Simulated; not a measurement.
# HF/STO-3G run of CH5FOSn (SMILES C[O][SnH2][F])

What is the vertical singlet–triplet gap of CH5FOSn at HF/STO-3G? 

The results are computed with an electronic-structure code.

97 further runs of the same task are left out: 97 set aside as unsound or not needed. Runs told in other sessions of the task aren't counted.

### 1 The system as given

CH5FOSn has 9 atoms, charge 0, and is taken as a singlet. SMILES: `C[O][SnH2][F]`. Geometry: relaxed at PBE0-D4/def2-TZVP. This is one conformer, not always the lowest.

Bond lengths: C1–O2 1.409 Å, O2–Sn3 1.945 Å, Sn3–F4 1.923 Å, C1–H5 1.093 Å, C1–H6 1.099 Å, C1–H7 1.096 Å, Sn3–H8 1.701 Å, Sn3–H9 1.692 Å. Some angles: C1–O2–Sn3 120.6°, O2–Sn3–F4 105.1°, O2–C1–H5 108.0°, O2–C1–H6 112.6°, O2–C1–H7 111.9°, O2–Sn3–H8 110.5°, O2–Sn3–H9 106.7°, F4–Sn3–H8 104.5°, F4–Sn3–H9 107.3°, H5–C1–H6 107.7°.

### 2 A single-point energy at HF/STO-3G

Contents of input.yaml:

```yaml
crystal:
  periodic: [false, false, false]
  atoms:
    - symbol: C
      position_ang: [0.518500, 1.372900, 0.070100]
    - symbol: O
      position_ang: [0.868000, 0.081800, -0.373800]
    - symbol: Sn
      position_ang: [-0.399500, -1.388400, -0.243800]
    - symbol: F
      position_ang: [-0.697400, -1.629400, 1.640500]
    - symbol: H
      position_ang: [1.313300, 2.060500, -0.231100]
    - symbol: H
      position_ang: [-0.420600, 1.731700, -0.373400]
    - symbol: H
      position_ang: [0.422100, 1.418200, 1.160900]
    - symbol: H
      position_ang: [-1.916000, -0.924300, -0.859900]
    - symbol: H
      position_ang: [0.399900, -2.769100, -0.806400]
basis:
  gaussian: {orbitals: STO-3G}
total_charge: 0
hamiltonian: {xc: hf}
accuracy: high
output: {orbitals: {seedname: orbitals}}
```

On the command line:

```console
$ dft run input.yaml --threads 1 --pin off --max-ram 3480MiB --events-out events.jsonl --progress --plain --runs-dir runs
```

The log of the run:

```text
Warning: RAYON_NUM_THREADS=1 ignored (pool sized by the plan → 1); use --threads N
Functional definition: HF
  name "HF"
  exchange = exact_x
  correlation = 0
933 factors; integrals over basis functions are off by at most 4.7e-9 eV
mean field evaluation 1: about -168040.7621 eV, gradient 2.5e1 eV
mean field evaluation 2: about -168040.9106 eV, gradient 2.5e1 eV
mean field evaluation 4: about -168043.9653 eV, gradient 1.9e0 eV
mean field evaluation 8: about -168043.9826 eV, gradient 7.5e-5 eV
mean field -168043.98264576 eV, -6175.5024579291 hartree, gradient 4.7e-8 eV, S^2 0.000000; 0 other end points of the search recorded, 0 dependent functions left out
reference -168043.98264576 eV, -6175.5024579291 hartree; 39, 39 occupied and 8, 8 virtual orbitals, 933 factors
Total energy: -168043.98264576 eV, -6175.5024579291 hartree
```

Wall time 0.94 s (1 thread of Arm Neoverse V2, shared host); peak memory 0.12 GiB.

### 3 The triplet at the same level

Contents of job.yaml:

```yaml
crystal:
  periodic: [false, false, false]
  atoms:
    - symbol: C
      position_ang: [0.518500, 1.372900, 0.070100]
    - symbol: O
      position_ang: [0.868000, 0.081800, -0.373800]
    - symbol: Sn
      position_ang: [-0.399500, -1.388400, -0.243800]
    - symbol: F
      position_ang: [-0.697400, -1.629400, 1.640500]
    - symbol: H
      position_ang: [1.313300, 2.060500, -0.231100]
    - symbol: H
      position_ang: [-0.420600, 1.731700, -0.373400]
    - symbol: H
      position_ang: [0.422100, 1.418200, 1.160900]
    - symbol: H
      position_ang: [-1.916000, -0.924300, -0.859900]
    - symbol: H
      position_ang: [0.399900, -2.769100, -0.806400]
basis:
  gaussian:
    orbitals: STO-3G
magnetization:
  spin_polarized: true
  initial_magnetization: 2
hamiltonian:
  xc: hf
accuracy: high
output: {orbitals: {seedname: orbitals}}
```

On the command line:

```console
$ dft run job.yaml --threads 1 --pin off --max-ram 3480MiB --events-out events.jsonl --progress --plain --runs-dir runs
```

The log of the run:

```text
Warning: RAYON_NUM_THREADS=1 ignored (pool sized by the plan → 1); use --threads N
[... 4 set-up lines as earlier in the session ...]
933 factors; integrals over basis functions are off by at most 4.7e-9 eV
mean field evaluation 1: about -168031.5327 eV, gradient 1.8e1 eV
mean field evaluation 2: about -168031.8793 eV, gradient 1.8e1 eV
mean field evaluation 4: about -168037.1846 eV, gradient 3.5e0 eV
mean field evaluation 8: about -168037.8067 eV, gradient 2.9e-1 eV
mean field evaluation 16: about -168037.8055 eV, gradient 4.7e-6 eV
mean field evaluation 32: about -168036.7253 eV, gradient 4.3e0 eV
mean field evaluation 64: about -168037.2504 eV, gradient 1.3e-2 eV
mean field evaluation 96: about -168037.1972 eV, gradient 3.9e-1 eV
mean field evaluation 128: about -168033.1548 eV, gradient 8.8e0 eV
mean field -168037.80551984 eV, -6175.2754527386 hartree, gradient 7.0e-8 eV, S^2 2.005095; 3 other end points of the search recorded, 0 dependent functions left out
reference -168037.80551984 eV, -6175.2754527386 hartree; 40, 38 occupied and 7, 9 virtual orbitals, 933 factors
Total energy: -168037.80551984 eV, -6175.2754527386 hartree
```

It took 4.5 s on 1 thread of Arm Neoverse V2, shared host; peak memory 0.18 GiB.

### 4 Summary of results

Level: HF/STO-3G.

| quantity | value |
| --- | --- |
| singlet: total energy | -6175.50246 Eh |
| singlet: HOMO energy | -8.28 eV |
| singlet: LUMO energy | 10.15 eV |
| singlet: HOMO–LUMO gap | 18.42 eV |
| triplet: total energy | -6175.27545 Eh |
| triplet: HOMO energy (highest over α and β) | 0.41 eV |
| triplet: LUMO energy (lowest over α and β) | 6.03 eV |
| triplet: ⟨S²⟩ | 2.005 |
| vertical energy of the triplet above the singlet | 6.177 eV |

In words: At this shape the triplet lies 6.18 eV (596 kJ/mol) above the singlet. In a minimal basis such a difference can be off by several eV, whatever the method. Relativity is left out (singlet) although the molecule holds a heavy atom. Relativity is left out (triplet) although the molecule holds a heavy atom.
